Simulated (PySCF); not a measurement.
# F4H6HfP2: NMR shieldings

Aim: compute the NMR shieldings of F4H6HfP2 (`[F][Hf]([F])([F])([F])(<-[PH3])<-[PH3]`).

Computed with PySCF 2.14.0 and routines of our own; the level stands in each step. Atoms count from 0.

## Step 1: The system as given

13 atoms, charge 0, multiplicity 1; geometry from: GFN2-xTB.

## Step 2: Relaxing the molecule at PBE0-D3(BJ)/def2-SVP

The job: settings as JSON, then the geometry in Å.

```
{"job": {"xc": "PBE0", "basis": "def2-SVP", "d3": "d3bj", "grid": 1, "maxiter": 30, "shake": 0.03, "kind": "geom"}, "charge": 0, "multiplicity": 1}
Hf    -0.990350    -0.066440    -1.039570
P     -0.926580    -0.023110     1.789840
H     -0.143080    -0.911100     2.436110
H     -1.885700    -0.236750     2.625810
H     -0.474280     1.069480     2.485480
F     -0.782160     0.034050    -2.891140
P      1.825760     0.013940    -0.884340
H      2.530070    -1.045040    -0.367910
H      2.519310     0.977450    -0.111770
H      2.603910     0.099360    -1.970450
F     -2.914710    -0.021930    -0.789010
F     -0.634500     1.779750    -0.598420
F     -0.697060    -1.721780    -0.662420
```

The run is started by

```sh
$ OMP_NUM_THREADS=1 python heavy_run.py task.json out
```

One launch serves the whole session: the jobs run in the order shown.

The program printed:

```text
step   0  E = -1132.79921131  max force = 0.181720
step   1  E = -1132.85486618  max force = 0.016100
step   2  E = -1132.85843892  max force = 0.006105
step   3  E = -1132.85936527  max force = 0.006028
step   4  E = -1132.85965539  max force = 0.003039
step   5  E = -1132.85973496  max force = 0.002890
step   6  E = -1132.85978727  max force = 0.003749
step   7  E = -1132.85983769  max force = 0.001233
step   8  E = -1132.85987623  max force = 0.001082
step   9  E = -1132.85989836  max force = 0.001395
step  10  E = -1132.85990183  max force = 0.001269
step  11  E = -1132.85992371  max force = 0.001076
step  12  E = -1132.85996045  max force = 0.001013
step  13  E = -1132.85999556  max force = 0.001309
step  14  E = -1132.86004033  max force = 0.000925
step  15  E = -1132.86007781  max force = 0.000416
step  16  E = -1132.86010999  max force = 0.000531
step  17  E = -1132.86014187  max force = 0.000565
step  18  E = -1132.86017546  max force = 0.000492
step  19  E = -1132.86020837  max force = 0.000281
step  20  E = -1132.86024248  max force = 0.000255
step  21  E = -1132.86029359  max force = 0.000267
step  22  E = -1132.86037000  max force = 0.000311
step  23  E = -1132.86048620  max force = 0.000507
step  24  E = -1132.86066120  max force = 0.000914
step  25  E = -1132.86086580  max force = 0.001950
step  26  E = -1132.86113406  max force = 0.002165
step  27  E = -1132.86153108  max force = 0.000906
step  28  E = -1132.86188802  max force = 0.001105
step  29  E = -1132.86203360  max force = 0.000881
step  30  E = -1132.86209399  max force = 0.000623
optimisation not converged
```

Wall time 13 min (1 thread of Arm Neoverse N1, shared host); peak memory 0.67 GiB.

The steps of the relaxation:

```tsv
step	energy from step 0 (eV)	largest force component (eV/Å)
0	0.0000	9.3444
1	-1.5144	0.8279
2	-1.6117	0.3139
3	-1.6369	0.3100
4	-1.6448	0.1563
5	-1.6469	0.1486
6	-1.6484	0.1928
7	-1.6497	0.0634
8	-1.6508	0.0556
9	-1.6514	0.0717
10	-1.6515	0.0653
11	-1.6521	0.0553
12	-1.6531	0.0521
13	-1.6540	0.0673
14	-1.6552	0.0476
15	-1.6563	0.0214
16	-1.6571	0.0273
17	-1.6580	0.0291
18	-1.6589	0.0253
19	-1.6598	0.0144
20	-1.6607	0.0131
21	-1.6621	0.0137
22	-1.6642	0.0160
23	-1.6674	0.0261
24	-1.6721	0.0470
25	-1.6777	0.1003
26	-1.6850	0.1113
27	-1.6958	0.0466
28	-1.7055	0.0568
29	-1.7095	0.0453
30	-1.7111	0.0320
```

Close pairs (by a distance rule), those that changed most:

```tsv
bond	before (Å)	after (Å)	change (Å)
Hf0–F12	1.723	1.939	+0.216
Hf0–P1	2.830	2.986	+0.155
Hf0–P6	2.822	2.965	+0.144
P1–H3	1.290	1.419	+0.129
P6–H9	1.339	1.418	+0.079
P1–H2	1.349	1.421	+0.072
Hf0–F5	1.866	1.921	+0.055
P1–H4	1.372	1.419	+0.047
```

The next job starts from the end point, and lists it.

The optimisation stopped before it met its thresholds, so this geometry is not quite a stationary point, and what follows inherits that.

```tsv
at the end point	value
rotational constants (GHz, main isotopes)	1.266, 0.825, 0.661
dipole moment (D)	4.89
```

## Step 3: NMR shieldings: PBE0/pcSseg-1 Hf:us-x2c-TZVPall-2c P:us-pcSseg-1, spin–orbit

The job: settings as JSON, then the geometry in Å.

```
{"job": {"kind": "hnmr", "xc": "PBE0", "basis": {"default": "pcSseg-1", "Hf": "us-x2c-TZVPall-2c", "P": "us-pcSseg-1"}, "rel": "so"}, "charge": 0, "multiplicity": 1}
Hf    -0.755285    -0.038117    -0.929755
P     -1.470461    -0.042625     1.969020
H     -0.528734     0.155067     3.014129
H     -2.113548    -1.183036     2.517337
H     -2.409623     0.934241     2.389097
F     -0.444664    -0.038705    -2.825630
P      2.204964     0.043475    -1.076995
H      2.902411    -1.075187    -1.600470
H      3.017494     0.252910     0.068481
H      2.782691     1.043759    -1.899803
F     -2.677199    -0.036904    -0.943136
F     -0.256721     1.737463    -0.325289
F     -0.220695    -1.804462    -0.334774
```

With the program's defaults for keys left out, this is: PBE0/pcSseg-1 Hf:us-x2c-TZVPall-2c P:us-pcSseg-1 GIAO NMR shielding, X2C with spin-orbit coupling, screened-nuclear two-electron part, Gaussian nuclei, gas phase.

The program printed:

```text
spin-free SCF
coarse grid: 57696 points
cycle   1  E = -16165.5254469737  dE = -7.467e-01  |g| = 1.476e+00  |ddm| = 4.549e+00
cycle   2  E = -16164.2451997958  dE =  1.280e+00  |g| = 3.246e+00  |ddm| = 2.560e+00
cycle   3  E = -16165.8181781657  dE = -1.573e+00  |g| = 1.794e-01  |ddm| = 1.881e+00
cycle   4  E = -16165.8225419824  dE = -4.364e-03  |g| = 1.377e-01  |ddm| = 3.229e-01
cycle   5  E = -16165.8253815840  dE = -2.840e-03  |g| = 3.586e-02  |ddm| = 1.099e-01
cycle   6  E = -16165.8255894747  dE = -2.079e-04  |g| = 1.188e-02  |ddm| = 2.835e-02
cycle   7  E = -16165.8256075210  dE = -1.805e-05  |g| = 1.251e-03  |ddm| = 6.086e-03
cycle   8  E = -16165.8256077921  dE = -2.711e-07  |g| = 2.352e-04  |ddm| = 1.328e-03
final grid: 117880 points
cycle   9  E = -16165.8117452128  dE = -1.006e-05  |g| = 4.622e-04  |ddm| = 1.458e-03
cycle  10  E = -16165.8117452076  dE =  5.231e-09  |g| = 3.756e-04  |ddm| = 4.073e-04
cycle  11  E = -16165.8117452179  dE = -1.027e-08  |g| = 1.879e-04  |ddm| = 3.072e-04
cycle  12  E = -16165.8117452220  dE = -4.082e-09  |g| = 5.466e-05  |ddm| = 1.153e-04
converged SCF energy = -16165.8117452220
two-component SCF
cycle   1  E = -16159.6391741629  dE = -1.616e+04  |FDS-SDF| = 2.835e+02
cycle   2  E = -16175.6269784069  dE = -1.599e+01  |FDS-SDF| = 1.219e+00
cycle   3  E = -16175.6297003272  dE = -2.722e-03  |FDS-SDF| = 5.444e-02
cycle   4  E = -16175.6297151581  dE = -1.483e-05  |FDS-SDF| = 3.034e-02
cycle   5  E = -16175.6297424112  dE = -2.725e-05  |FDS-SDF| = 9.284e-03
cycle   6  E = -16175.6297498396  dE = -7.428e-06  |FDS-SDF| = 2.744e-03
cycle   7  E = -16175.6297509685  dE = -1.129e-06  |FDS-SDF| = 4.191e-04
cycle   8  E = -16175.6297510103  dE = -4.178e-08  |FDS-SDF| = 1.059e-04
cycle   9  E = -16175.6297510140  dE = -3.671e-09  |FDS-SDF| = 6.628e-05
converged, E = -16175.6297510140

Field gradients (au) and densities at the nuclei (bohr^-3)
atom        Vxx        Vyy        Vzz        centre      nuclear mean
  0 Hf     0.6026     1.2777    -1.8803    1178387.511    1119021.993
  1 P      0.5234     0.5702    -1.0936       2189.347       2189.299
  2 H     -0.0803    -0.0914     0.1717          0.350          0.350
  3 H     -0.0797    -0.0922     0.1719          0.349          0.349
  4 H     -0.0802    -0.0924     0.1726          0.349          0.349
  5 F     -0.1844    -0.1895     0.3739        407.164        407.163
  6 P      0.5287     0.5724    -1.1011       2189.342       2189.294
  7 H     -0.0800    -0.0927     0.1727          0.350          0.350
  8 H     -0.0806    -0.0917     0.1723          0.350          0.350
  9 H     -0.0804    -0.0926     0.1730          0.349          0.349
 10 F     -0.1800    -0.1885     0.3686        407.163        407.162
 11 F     -0.1932    -0.2275     0.4207        407.149        407.148
 12 F     -0.1859    -0.2324     0.4183        407.149        407.148
without picture change
  0 Hf                          -2.0517                   3015078.586

Core orbital energies (eV)
atom   shell        mean    spread
  0 Hf 1s       -65214.934   0.000
  0 Hf 2s       -11186.510   0.000
  0 Hf 3s        -2564.447   0.000
  0 Hf 4s         -524.494   0.000
  0 Hf 5s          -71.379   0.000
  0 Hf 2p1/2    -10678.219   0.000
  0 Hf 2p3/2     -9489.514   0.003
  0 Hf 3p1/2     -2339.519   0.000
  0 Hf 3p3/2     -2083.172   0.005
  0 Hf 4p1/2      -431.986   0.000
  0 Hf 4p3/2      -373.170   0.018
  0 Hf 5p1/2       -44.547   0.000
  0 Hf 5p3/2       -36.859   0.014
  0 Hf 3d3/2     -1703.946   0.005
  0 Hf 3d5/2     -1648.372   0.006
  0 Hf 4d3/2      -221.103   0.020
  0 Hf 4d5/2      -210.222   0.028
  0 Hf 4f5/2       -21.374   0.041
  0 Hf 4f7/2       -19.669   0.061
  1 P  1s        -2107.591   0.000
  1 P  2s         -181.824   0.000
  1 P  3s          -19.178   0.000
  1 P  2p1/2      -130.736   0.000
  1 P  2p3/2      -129.828   0.068
  6 P  1s        -2107.584   0.000
  6 P  2s         -181.819   0.000
  6 P  3s          -19.193   0.000
  6 P  2p1/2      -130.732   0.000
  6 P  2p3/2      -129.823   0.068

vertical triplet (scalar unrestricted SCF): 6.362 eV

Shielding tensors (ppm)
atom      isotropic    diamagn.    paramagn.     s11        s22        s33       span
  0 Hf     8356.05     7508.98      847.07    8076.82    8261.72    8729.61     652.80
  1 P       551.09      955.72     -404.63     540.76     555.38     557.15      16.39
  2 H        28.58       29.21       -0.63      24.53      25.46      35.76      11.24
  3 H        28.42       28.02        0.40      24.43      24.96      35.86      11.43
  4 H        28.39       27.97        0.42      24.37      25.05      35.74      11.37
  5 F        49.39      472.87     -423.48    -123.12     -97.97     369.28     492.40
  6 P       549.26      955.75     -406.49     539.29     553.47     555.01      15.73
  7 H        28.41       28.05        0.36      24.38      24.97      35.88      11.50
  8 H        28.57       29.27       -0.71      24.52      25.52      35.66      11.13
  9 H        28.37       27.95        0.42      24.36      25.00      35.73      11.38
 10 F        50.38      472.88     -422.49    -117.27     -98.27     366.70     483.97
 11 F        62.49      473.77     -411.29     -58.52     -48.28     294.27     352.79
 12 F        59.13      473.73     -414.60     -60.89     -58.24     296.52     357.41
```

It took 19 min on 1 thread of Arm Neoverse N1, shared host; peak memory 2 GiB.

In short:

```tsv
quantity	value
energy from spin-orbit coupling	-9.8180 Eh
```

## Step 4: NMR shieldings: PBE0/pcSseg-1 Hf:us-x2c-TZVPall-2c P:us-pcSseg-1, spin-free

The job, as its differences from that of step 3:

```diff
@@ -1,2 +1,2 @@
-{"job": {"kind": "hnmr", "xc": "PBE0", "basis": {"default": "pcSseg-1", "Hf": "us-x2c-TZVPall-2c", "P": "us-pcSseg-1"}, "rel": "so"}, "charge": 0, "multiplicity": 1}
+{"job": {"kind": "hnmr", "xc": "PBE0", "basis": {"default": "pcSseg-1", "Hf": "us-x2c-TZVPall-2c", "P": "us-pcSseg-1"}, "rel": "sf"}, "charge": 0, "multiplicity": 1}
 Hf    -0.755285    -0.038117    -0.929755
```

With the program's defaults for keys left out, this is: PBE0/pcSseg-1 Hf:us-x2c-TZVPall-2c P:us-pcSseg-1 GIAO NMR shielding, spin-free X2C, Gaussian nuclei, gas phase.

The program printed:

```text
spin-free SCF
coarse grid: 57696 points
cycle   1  E = -16165.5254469737  dE = -7.467e-01  |g| = 1.476e+00  |ddm| = 4.549e+00
cycle   2  E = -16164.2451997958  dE =  1.280e+00  |g| = 3.246e+00  |ddm| = 2.560e+00
cycle   3  E = -16165.8181781657  dE = -1.573e+00  |g| = 1.794e-01  |ddm| = 1.881e+00
cycle   4  E = -16165.8225419824  dE = -4.364e-03  |g| = 1.377e-01  |ddm| = 3.229e-01
cycle   5  E = -16165.8253815840  dE = -2.840e-03  |g| = 3.586e-02  |ddm| = 1.099e-01
cycle   6  E = -16165.8255894747  dE = -2.079e-04  |g| = 1.188e-02  |ddm| = 2.835e-02
cycle   7  E = -16165.8256075210  dE = -1.805e-05  |g| = 1.251e-03  |ddm| = 6.086e-03
cycle   8  E = -16165.8256077921  dE = -2.711e-07  |g| = 2.352e-04  |ddm| = 1.328e-03
final grid: 117880 points
cycle   9  E = -16165.8117452128  dE = -1.006e-05  |g| = 4.622e-04  |ddm| = 1.458e-03
cycle  10  E = -16165.8117452076  dE =  5.231e-09  |g| = 3.756e-04  |ddm| = 4.073e-04
cycle  11  E = -16165.8117452179  dE = -1.027e-08  |g| = 1.879e-04  |ddm| = 3.072e-04
cycle  12  E = -16165.8117452220  dE = -4.082e-09  |g| = 5.466e-05  |ddm| = 1.153e-04
converged SCF energy = -16165.8117452220
check of the scalar solution
cycle   1  E = -16165.8117452222  dE = -1.617e+04  |FDS-SDF| = 1.066e+01
cycle   2  E = -16165.8131532688  dE = -1.408e-03  |FDS-SDF| = 9.625e-03
cycle   3  E = -16165.8131532684  dE =  3.129e-10  |FDS-SDF| = 1.156e-04
cycle   4  E = -16165.8131532661  dE =  2.376e-09  |FDS-SDF| = 1.790e-04
cycle   5  E = -16165.8131532706  dE = -4.555e-09  |FDS-SDF| = 5.108e-06
converged, E = -16165.8131532706

Field gradients (au) and densities at the nuclei (bohr^-3)
atom        Vxx        Vyy        Vzz        centre      nuclear mean
  0 Hf     0.5936     1.2373    -1.8309    1173342.160    1114044.169
  1 P      0.5236     0.5705    -1.0941       2189.353       2189.304
  2 H     -0.0803    -0.0914     0.1717          0.350          0.350
  3 H     -0.0797    -0.0922     0.1719          0.349          0.349
  4 H     -0.0802    -0.0923     0.1726          0.349          0.349
  5 F     -0.1807    -0.1856     0.3664        407.162        407.161
  6 P      0.5290     0.5727    -1.1017       2189.348       2189.299
  7 H     -0.0800    -0.0927     0.1727          0.350          0.350
  8 H     -0.0806    -0.0917     0.1723          0.350          0.350
  9 H     -0.0804    -0.0926     0.1730          0.349          0.349
 10 F     -0.1762    -0.1848     0.3610        407.161        407.160
 11 F     -0.1888    -0.2235     0.4123        407.147        407.146
 12 F     -0.1814    -0.2284     0.4098        407.147        407.146
without picture change
  0 Hf                          -2.0852                   3015451.782

Core orbital energies (eV)
atom   shell        mean    spread
  0 Hf 1s       -65226.115   0.000
  0 Hf 2s       -11189.115   0.000
  0 Hf 3s        -2565.250   0.000
  0 Hf 4s         -524.707   0.000
  0 Hf 5s          -71.407   0.000
  0 Hf 2p        -9853.525   0.005
  0 Hf 3p        -2162.312   0.008
  0 Hf 4p         -391.261   0.029
  0 Hf 5p          -39.177   0.019
  0 Hf 3d        -1670.881   0.008
  0 Hf 4d         -214.616   0.036
  0 Hf 4f          -20.453   0.094
  1 P  1s        -2107.592   0.000
  1 P  2s         -181.825   0.000
  1 P  3s          -19.179   0.000
  1 P  2p         -130.132   0.101
  6 P  1s        -2107.585   0.000
  6 P  2s         -181.820   0.000
  6 P  3s          -19.193   0.000
  6 P  2p         -130.127   0.101

Shielding tensors (ppm)
atom      isotropic    diamagn.    paramagn.     s11        s22        s33       span
  0 Hf     5146.05     8554.86    -3408.81    4890.37    5067.21    5480.57     590.19
  1 P       541.93      968.64     -426.71     524.62     547.38     553.79      29.16
  2 H        28.49       29.24       -0.75      24.29      25.37      35.81      11.52
  3 H        28.32       28.04        0.28      24.14      24.87      35.95      11.81
  4 H        28.28       28.00        0.29      24.11      24.93      35.82      11.71
  5 F        54.08      472.84     -418.76    -115.84     -87.17     365.24     481.08
  6 P       540.50      968.68     -428.17     523.58     545.16     552.77      29.19
  7 H        28.32       28.07        0.25      24.12      24.87      35.98      11.86
  8 H        28.47       29.30       -0.83      24.29      25.42      35.71      11.42
  9 H        28.27       27.97        0.30      24.11      24.89      35.81      11.71
 10 F        55.11      472.85     -417.74    -109.99     -87.32     362.65     472.65
 11 F        64.56      473.77     -409.20     -51.96     -42.37     288.02     339.98
 12 F        61.48      473.72     -412.24     -53.81     -52.01     290.27     344.07
```

Wall time 5.2 min (1 thread of Arm Neoverse N1, shared host); peak memory 1.6 GiB.

## Step 5: Shieldings side by side

```tsv
run	Hf0	P1	P6	F10	F5	F12	F11	time
step 3, PBE0/pcSseg-1 Hf:us-x2c-TZVPall-2c P:us-pcSseg-1, spin–orbit	8356.0	551.1	549.3	50.4	49.4	59.1	62.5	19 min
step 4, PBE0/pcSseg-1 Hf:us-x2c-TZVPall-2c P:us-pcSseg-1, spin-free	5146.0	541.9	540.5	55.1	54.1	61.5	64.6	5.2 min
```

## Step 6: Results

| quantity | value |
| --- | --- |
| rotational constants (main isotopes) | 1.27, 0.82, 0.66 GHz |
| energy from spin-orbit coupling (step 3, PBE0/pcSseg-1 Hf:us-x2c-TZVPall-2c P:us-pcSseg-1, spin–orbit) | -9.8180 Eh |
| shieldings (step 3, PBE0/pcSseg-1 Hf:us-x2c-TZVPall-2c P:us-pcSseg-1, spin–orbit) | P1 551.1, F5 49.4, P6 549.3, F10 50.4, F11 62.5, F12 59.1 ppm |
| shieldings (step 4, PBE0/pcSseg-1 Hf:us-x2c-TZVPall-2c P:us-pcSseg-1, spin-free) | P1 541.9, F5 54.1, P6 540.5, F10 55.1, F11 64.6, F12 61.5 ppm |

**Reading.** The start was shaken at random, so part of the energy gained undoes that. Over 30 steps the energy fell by 1.711 eV; of the close pairs, Hf0–F12 changed most, 1.723 to 1.939 Å. A contracted two-component basis is stiff near heavy nuclei, so the absolute shieldings of the heavy atoms from it are rough. In step 3, Hf0 has the widest tensor, 653 ppm. Hf0 moves most between the runs, by 3210 ppm; the labels say what changes from run to run.
